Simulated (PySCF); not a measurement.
# Solver options tried on H2O3W

Aim: find out which solver settings change the answer for H2O3W.

The runs use PySCF 2.14.0; each script names its method and basis.

4 further runs of the same task are left out: 4 that didn't finish.

### 1 The system as given

H2O3W: 6 atoms, charge 0, spin multiplicity 1.

Bond lengths: W1–O2 1.682 Å, W1–O3 1.856 Å, W1–O4 1.846 Å, O3–H5 0.962 Å, O4–H6 0.958 Å. Angles: O2–W1–O3 114.8°, O2–W1–O4 112.9°, O3–W1–O4 132.3°, W1–O3–H5 138.4°, W1–O4–H6 153.6°.

### 2 The run that the others are compared with

Contents of input.py:

```python
from pyscf import gto, scf

mol = gto.M(
    atom='W -0.0086 0.0015 0; O 1.671 -0.0961 0; O -0.6888 1.7279 0; O -0.8239 -1.6543 0; H -0.3578 2.6309 0; H -1.5855 -2.2362 0',
    basis='sbkjc',
    ecp={'W': 'sbkjc', 'O': 'sbkjc'},
    charge=0,
    spin=0,
    verbose=3,
)
mf = scf.RHF(mol)
mf.level_shift = 0.3
mf.kernel()
mf.dip_moment()
print('orbital energies (hartree):', mf.mo_energy[..., max(0, mol.nelec[1]-3):mol.nelec[0]+3].round(4))
```

On the command line:

```sh
> OMP_NUM_THREADS=1 python input.py
```

Its log is not repeated here.

In short: E(SCF) = -115.330135 Eh, μ = 4.05 D.

### 3 Level shift 1 hartree

Edit 1 changes level shift: 0.3 hartree → 1 hartree.

Edit input.py of step 2 so:

```diff
@@ -11,3 +11,3 @@
 mf = scf.RHF(mol)
-mf.level_shift = 0.3
+mf.level_shift = 1.0
 mf.kernel()
```

On the command line:

```sh
> OMP_NUM_THREADS=1 python input.py
```

The program printed:

```text
converged SCF energy = -115.210677595855
Dipole moment(X, Y, Z, Debye): -3.48342,  0.92246, -0.00000
orbital energies (hartree): [-0.4901 -0.4677 -0.2846 -0.0155  0.0651  0.0871]
```

It took 1.9 s on 1 thread of Arm Neoverse N1, shared host; peak memory 0.14 GiB.

This run: E(SCF) = -115.210678 Eh (+3.2506 eV from the base), μ = 3.60 D.

### 4 Convergence threshold 1e-07 hartree

Edit 2 changes convergence threshold: default → 1e-07 hartree.

Edit input.py of step 2 so:

```diff
@@ -11,2 +11,3 @@
 mf = scf.RHF(mol)
+mf.conv_tol = 1e-07
 mf.level_shift = 0.3
```

On the command line:

```sh
> OMP_NUM_THREADS=1 python input.py
```

The program printed:

```text
converged SCF energy = -115.330135157722
Dipole moment(X, Y, Z, Debye): -3.93625,  0.94166,  0.00000
orbital energies (hartree): [-0.5046 -0.4955 -0.3463  0.0706  0.0721  0.0817]
```

Wall time 1.6 s (1 thread of Arm Neoverse N1, shared host).

Outcome: E(SCF) = -115.330135 Eh (no change), μ = 4.05 D.

### 5 Comparison

```
                                run  E(SCF) (hartree)  from base (eV)  SCF dipole (D)
                               base       -115.330135               0            4.05
              level shift 1 hartree       -115.210678         +3.2506            3.60
convergence threshold 1e-07 hartree       -115.330135          0.0000            4.05
```

Wall time on 1 thread of Arm Neoverse N1, shared host, start-up included: base 1.7 s; level shift 1 hartree 1.9 s; convergence threshold 1e-07 hartree 1.6 s.

**Reading.** No change of the SCF energy comes from convergence threshold 1e-07 hartree. With level shift 1 hartree the SCF ends in another solution, 3.25 eV higher: the path to self-consistency decides the state here.
